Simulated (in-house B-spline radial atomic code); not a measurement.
# Mt²²⁺: starting-point dependence of G0W0 and RPA

Aim: see how far the highest quasi-particle level and the RPA correlation energy of Mt²²⁺ depend on the orbitals that they are built on.

Program: an in-house B-spline radial atomic code, version 1. Level of theory: RPA, second order, AC-SOSEX and G0W0 (contour deformation) on a scalar-relativistic mean field, all electrons; no spin-orbit coupling, Breit or QED terms, no two-electron picture change. These are calculated values, not measurements, unless marked.

## 1. What is computed

```
element       : meitnerium (Z = 109)
charge        : +22
electrons     : 87
configuration : [Xe] 4f14 5d10 5f7 6s2 (taken from the isoelectronic series)
Hamiltonian   : scalar-relativistic (spin-free one-electron X2C), finite nucleus
starts        : Hartree-Fock, PBE, BLYP, LC-ωPBE, ωB97X
```

Outer shells as boxes (Hund's rule):

Mt22+
```
[Xe] core
4f [↑↓][↑↓][↑↓][↑↓][↑↓][↑↓][↑↓]
5d [↑↓][↑↓][↑↓][↑↓][↑↓]
5f [↑ ][↑ ][↑ ][↑ ][↑ ][↑ ][↑ ]
6s [↑↓]
```

## 2. The run with the Hartree-Fock start

The run's settings:

```ini
Z = 109
electrons = 87.0
configuration = [Xe] 4f14 5d10 5f7 6s2
hamiltonian = x2c
method = hf
lmax = 9
rms_radius = 6.019619753085271
spin_polarised = True
box_radius = 3.81
intervals = 62
```

The run is started by

```console
$ python run_gw.py task.json out
```

One command runs all members of the session, one after another, from task.json.

Results of the run (chosen fields of its result record, rounded):

```text
{
  "status": "converged",
  "energies [hartree]": {
    "mean_field": -43498.92613,
    "exx_total": -43498.92613,
    "exchange": -645.0507567,
    "rpa": -8.3385154,
    "rpa_summed": -8.0666395,
    "direct_second_order": -9.0307234,
    "second_order_exchange": 2.2694669,
    "sosex": 2.1939373
  },
  "rpa_by_multipole [hartree]": [-1.59589, -2.76606, -1.35203, -0.946996, -0.575082, -0.385881, -0.231997, -0.12662, -0.0559912, -0.021549, -0.00681893, -0.00153129, -0.000195825],
  "polarisability [bohr^3: independent particles, RPA]": [0.584412, 0.376363],
  "gap [hartree]": 2.070113,
  "levels [hartree]": [
    {"name": "5f up", "occ": 1, "e": -19.83231, "sx": -3.283755, "vxc": -3.283755, "sc": -0.008941517, "z": 0.9871702, "qp": -19.84818, "tail": -0.006928749},
    {"name": "6s down", "occ": 1, "e": -20.20183, "sx": -1.829353, "vxc": -1.829353, "sc": -0.1384187, "z": 0.9894343, "qp": -20.34335, "tail": -0.003102702},
    {"name": "6s up", "occ": 1, "e": -20.4706, "sx": -2.127768, "vxc": -2.127768, "sc": -0.1093729, "z": 0.9850772, "qp": -20.58311, "tail": -0.003131338},
    {"name": "5d down", "occ": 1, "e": -26.76064, "sx": -3.491902, "vxc": -3.491902, "sc": -0.00526178, "z": 0.9785938, "qp": -26.77251, "tail": -0.006603003},
    {"name": "5f down", "occ": 0, "e": -18.13172, "sx": -1.525276, "vxc": -1.525276, "sc": -0.1649849, "z": 0.9873279, "qp": -18.30394, "tail": -0.007240229}
  ]
}
```

Run time: 8.3 s. Hardware: 1 thread, shared host.

In the record, exx_total is the Hartree-Fock functional on the start's orbitals, rpa_summed the RPA energy up to lmax and rpa the same with the tail beyond it, gap the smallest same-spin excitation energy of the start. For a level, e is the start's value, sx and sc the exchange and correlation self-energies, vxc the start's own term, z the quasi-particle weight, and qp = e + sx − vxc + sc + tail. Deeper levels of weight under 0.85 meet poles of the self-energy and are not shown.

G0W0 moves 5f↑ down by 0.432 eV, to -540.10 eV.

The largest part of the RPA energy comes from multipole 1 (34 % of the sum).

## 3. The run with the PBE start

The settings differ from step 2 so:

```diff
@@ -4,3 +4,3 @@
 hamiltonian = x2c
-method = hf
+method = pbe,pbe
 lmax = 9
```

Results of the run:

```text
{
  "status": "converged",
  "energies [hartree]": {
    "mean_field": -43512.83685,
    "exx_total": -43498.83448,
    "exchange": -644.9557079,
    "rpa": -8.7050665,
    "rpa_summed": -8.4289073,
    "direct_second_order": -9.5268079,
    "second_order_exchange": 2.3746437,
    "sosex": 2.2843493
  },
  "rpa_by_multipole [hartree]": [-1.66939, -2.91187, -1.41144, -0.986663, -0.595731, -0.398443, -0.238128, -0.12962, -0.0570548, -0.0219084, -0.00691791, -0.00155161, -0.000197943],
  "polarisability [bohr^3: independent particles, RPA]": [0.710775, 0.426271],
  "gap [hartree]": 1.044175,
  "levels [hartree]": [
    {"name": "5f up", "occ": 1, "e": -19.19683, "sx": -3.286461, "vxc": -2.655351, "sc": -0.0001298484, "z": 0.9826285, "qp": -19.83511, "tail": -0.007047132},
    {"name": "6s down", "occ": 1, "e": -19.95198, "sx": -1.847089, "vxc": -1.594429, "sc": -0.1509627, "z": 0.9858566, "qp": -20.35881, "tail": -0.003200044},
    {"name": "6s up", "occ": 1, "e": -20.17953, "sx": -2.133081, "vxc": -1.837763, "sc": -0.1451607, "z": 0.9233062, "qp": -20.62303, "tail": -0.003021803},
    {"name": "5d down", "occ": 1, "e": -26.04439, "sx": -3.506732, "vxc": -2.7922, "sc": -0.0006531695, "z": 0.9729592, "qp": -26.76627, "tail": -0.006698038},
    {"name": "5f down", "occ": 0, "e": -18.90781, "sx": -1.579585, "vxc": -2.363869, "sc": -0.1891653, "z": 0.9827278, "qp": -18.32019, "tail": -0.007498399}
  ]
}
```

Run time: 8.5 s. Hardware: 1 thread, shared host.

The 5f↑ level moves from -522.37 to -539.74 eV (weight 0.98).

## 4. The run with the BLYP start

The settings differ from step 3 so:

```diff
@@ -4,3 +4,3 @@
 hamiltonian = x2c
-method = pbe,pbe
+method = b88,lyp
 lmax = 9
```

Results of the run:

```text
{
  "status": "converged",
  "energies [hartree]": {
    "mean_field": -43514.69655,
    "exx_total": -43498.82861,
    "exchange": -644.9554193,
    "rpa": -8.7061666,
    "rpa_summed": -8.4300814,
    "direct_second_order": -9.5284321,
    "second_order_exchange": 2.3749185,
    "sosex": 2.2845515
  },
  "rpa_by_multipole [hartree]": [-1.67055, -2.91207, -1.41156, -0.986574, -0.595687, -0.398371, -0.238079, -0.129586, -0.0570402, -0.0219025, -0.00691594, -0.00155107, -0.000197865],
  "polarisability [bohr^3: independent particles, RPA]": [0.713206, 0.427746],
  "gap [hartree]": 1.062319,
  "levels [hartree]": [
    {"name": "5f up", "occ": 1, "e": -19.17891, "sx": -3.284352, "vxc": -2.631743, "sc": 0.0003149839, "z": 0.9825287, "qp": -19.83824, "tail": -0.007038941},
    {"name": "6s down", "occ": 1, "e": -19.95762, "sx": -1.845892, "vxc": -1.595967, "sc": -0.1508079, "z": 0.9858549, "qp": -20.36155, "tail": -0.003198856},
    {"name": "6s up", "occ": 1, "e": -20.17662, "sx": -2.130532, "vxc": -1.829524, "sc": -0.1448136, "z": 0.9239183, "qp": -20.62546, "tail": -0.003020517},
    {"name": "5d down", "occ": 1, "e": -26.02705, "sx": -3.505662, "vxc": -2.769402, "sc": 0.0001547032, "z": 0.9733821, "qp": -26.76985, "tail": -0.006695272},
    {"name": "5f down", "occ": 0, "e": -18.8953, "sx": -1.577862, "vxc": -2.344822, "sc": -0.1890595, "z": 0.9827046, "qp": -18.32488, "tail": -0.007488779}
  ]
}
```

Run time: 8.5 s. Hardware: 1 thread, shared host.

G0W0 moves 5f↑ down by 17.9 eV, to -539.83 eV.

## 5. The run with the LC-ωPBE start

The settings differ from step 4 so:

```diff
@@ -4,3 +4,3 @@
 hamiltonian = x2c
-method = b88,lyp
+method = lc_wpbe
 lmax = 9
```

Results of the run:

```text
{
  "status": "converged",
  "energies [hartree]": {
    "mean_field": -43512.53564,
    "exx_total": -43498.83896,
    "exchange": -644.9589143,
    "rpa": -8.6389362,
    "rpa_summed": -8.3632633,
    "direct_second_order": -9.426235,
    "second_order_exchange": 2.3529595,
    "sosex": 2.266953
  },
  "rpa_by_multipole [hartree]": [-1.66037, -2.87851, -1.40141, -0.979719, -0.592653, -0.39659, -0.237338, -0.129222, -0.056931, -0.0218675, -0.0069071, -0.00154923, -0.000197684],
  "polarisability [bohr^3: independent particles, RPA]": [0.651342, 0.402108],
  "gap [hartree]": 1.459052,
  "levels [hartree]": [
    {"name": "5f up", "occ": 1, "e": -19.41096, "sx": -3.287101, "vxc": -2.869117, "sc": -0.003365135, "z": 0.9844609, "qp": -19.83935, "tail": -0.007038678},
    {"name": "6s down", "occ": 1, "e": -20.14971, "sx": -1.846713, "vxc": -1.791529, "sc": -0.1467369, "z": 0.9873881, "qp": -20.35482, "tail": -0.003189689},
    {"name": "6s up", "occ": 1, "e": -20.37372, "sx": -2.133166, "vxc": -2.031923, "sc": -0.09490966, "z": 0.9205774, "qp": -20.57287, "tail": -0.003000321},
    {"name": "5f down", "occ": 0, "e": -18.69066, "sx": -1.577918, "vxc": -2.1439, "sc": -0.1834163, "z": 0.984383, "qp": -18.31557, "tail": -0.007480065}
  ]
}
```

Wall time 9.2 s (1 thread, shared host).

Highest level 5f↑: -528.20 eV in the start, -539.86 eV after G0W0, weight 0.98.

## 6. The run with the ωB97X start

The settings differ from step 5 so:

```diff
@@ -4,3 +4,3 @@
 hamiltonian = x2c
-method = lc_wpbe
+method = wb97x
 lmax = 9
```

Results of the run:

```text
{
  "status": "converged",
  "energies [hartree]": {
    "mean_field": -43514.48079,
    "exx_total": -43498.84447,
    "exchange": -645.0124878,
    "rpa": -8.6044879,
    "rpa_summed": -8.3292568,
    "direct_second_order": -9.3820871,
    "second_order_exchange": 2.3435832,
    "sosex": 2.2585996
  },
  "rpa_by_multipole [hartree]": [-1.6523, -2.86698, -1.39537, -0.975864, -0.590558, -0.395302, -0.236677, -0.12891, -0.0568208, -0.0218323, -0.00689585, -0.00154702, -0.000197511],
  "polarisability [bohr^3: independent particles, RPA]": [0.64147, 0.396456],
  "gap [hartree]": 1.469225,
  "levels [hartree]": [
    {"name": "5f up", "occ": 1, "e": -19.4333, "sx": -3.290193, "vxc": -2.903313, "sc": -0.004464292, "z": 0.9848092, "qp": -19.83168, "tail": -0.007033918},
    {"name": "6s down", "occ": 1, "e": -20.13052, "sx": -1.853723, "vxc": -1.786388, "sc": -0.1468698, "z": 0.987527, "qp": -20.34793, "tail": -0.00320009},
    {"name": "6s up", "occ": 1, "e": -20.34893, "sx": -2.145839, "vxc": -2.026801, "sc": -0.09729271, "z": 0.9321321, "qp": -20.56832, "tail": -0.003053039},
    {"name": "5f down", "occ": 0, "e": -18.6613, "sx": -1.571736, "vxc": -2.116858, "sc": -0.1811178, "z": 0.9847466, "qp": -18.30475, "tail": -0.0074588}
  ]
}
```

Wall time 9.4 s (1 thread, shared host).

Highest level 5f↑: -528.81 eV in the start, -539.65 eV after G0W0, weight 0.98.

## 7. Comparison

```
       start  level  mean field (eV)  G0W0 (eV)  weight  RPA (hartree)  RPA+SOSEX (hartree)  α, direct RPA (bohr³)   time
Hartree-Fock    5f↑          -539.66    -540.10   0.987       -8.33852             -6.14458                 0.3764  8.3 s
         PBE    5f↑          -522.37    -539.74   0.983       -8.70507             -6.42072                 0.4263  8.5 s
        BLYP    5f↑          -521.88    -539.83   0.983       -8.70617             -6.42162                 0.4277  8.5 s
     LC-ωPBE    5f↑          -528.20    -539.86   0.984       -8.63894             -6.37198                 0.4021  9.2 s
       ωB97X    5f↑          -528.81    -539.65   0.985       -8.60449             -6.34589                 0.3965  9.4 s
```

Times are single runs on a shared host.

## 8. Outcome

| quantity | value |
| --- | --- |
| highest level, mean field (range over the runs) | -539.66 to -521.88 eV |
| highest level, G0W0 (range over the runs) | -540.10 to -539.65 eV |
| RPA correlation energy | -8.706 to -8.339 hartree |
| RPA+SOSEX | -6.4216 to -6.1446 hartree |

What this shows: Across the starts the mean-field level varies by 17.8 eV and the G0W0 level by 0.45 eV (2.5 % as much). On the semilocal starts the correction is downwards, 17 to 18 eV, since their self-interaction lifts occupied levels. The RPA energy is largest in size on BLYP and smallest on Hartree-Fock, 4.2 % apart; over the runs it loosely follows the gap of the start, as smaller excitation energies give more correlation. Spin-orbit coupling, which splits the 5f shell strongly in so heavy an element, is left out.
